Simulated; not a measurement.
# BiTe: the cost of one run

Method: DFT PBE, scalar-relativistic, plane waves, PAW.

**1. The structure to begin with**

The structure is orthorhombic, space group Pnma (No. 62). The conventional cell has a = 8.874 Å, b = 4.757 Å, c = 6.545 Å, α = 90.00°, β = 90.00°, γ = 90.00°. Bi (site symmetry m) is surrounded by 7 Te at 3.42 to 3.60 Å. Te (site symmetry m) is surrounded by 2 Te at 2.85 Å and 7 Bi at 3.42 to 3.60 Å.

As a file:

```cif
data_structure
_symmetry_space_group_name_H-M 'P 1'
_symmetry_Int_Tables_number 1
_cell_length_a 8.8737
_cell_length_b 4.7574
_cell_length_c 6.5451
_cell_angle_alpha 90.000
_cell_angle_beta 90.000
_cell_angle_gamma 90.000
_cell_volume 276.31
loop_
_atom_site_label
_atom_site_type_symbol
_atom_site_fract_x
_atom_site_fract_y
_atom_site_fract_z
_atom_site_occupancy
Bi1 Bi 0.18000 0.25000 0.12500 1
Bi2 Bi 0.82000 0.75000 0.87500 1
Bi3 Bi 0.32000 0.75000 0.62500 1
Bi4 Bi 0.68000 0.25000 0.37500 1
Te1 Te 0.03600 0.25000 0.61000 1
Te2 Te 0.96400 0.75000 0.39000 1
Te3 Te 0.46400 0.75000 0.11000 1
Te4 Te 0.53600 0.25000 0.89000 1
```

This is candidate A: FeB type (Pnma, No. 62).

(A quick probe on a coarse mesh, which set the mesh and smearing, is not shown.)

**3. Coarse relaxation (candidate A)**

input.yaml reads:

```yaml
crystal:
  lattice:
    - [8.8737264478, 0.0, 0.0]
    - [0.0, 4.7574154896, 0.0]
    - [0.0, 0.0, 6.5450797621]
  atoms:
    - { symbol: Bi, position: [0.18, 0.25, 0.125] }
    - { symbol: Bi, position: [0.82, 0.75, 0.875] }
    - { symbol: Bi, position: [0.32, 0.75, 0.625] }
    - { symbol: Bi, position: [0.68, 0.25, 0.375] }
    - { symbol: Te, position: [0.036, 0.25, 0.61] }
    - { symbol: Te, position: [0.964, 0.75, 0.39] }
    - { symbol: Te, position: [0.464, 0.75, 0.11] }
    - { symbol: Te, position: [0.536, 0.25, 0.89] }
basis:
  ecutwfc: 420
kpoints:
  mp_grid: { grid: [2, 4, 4] }
hamiltonian:
  xc: pbe
scf:
  occupations: { method: gaussian, width: 0.1 }
  lower_state_search: "off"
output:
  forces: true
  stress: true
  eigenvalues: true
relax:
  adjacent_minimum: "off"
  f_tol: 0.04
  max_steps: 70
  cell: { stress_tol: 0.4 }
```

Launch:

```bash
dft run input.yaml --threads 1 --pin off --max-ram 2560MiB --backend cpu --events-out ev --progress --plain --runs-dir out
```

Q: Estimate wall time and peak memory on 1 thread of Intel Xeon 6975P-C (Granite Rapids), shared host.

About 2.3 min, with a peak of 0.71 GiB.
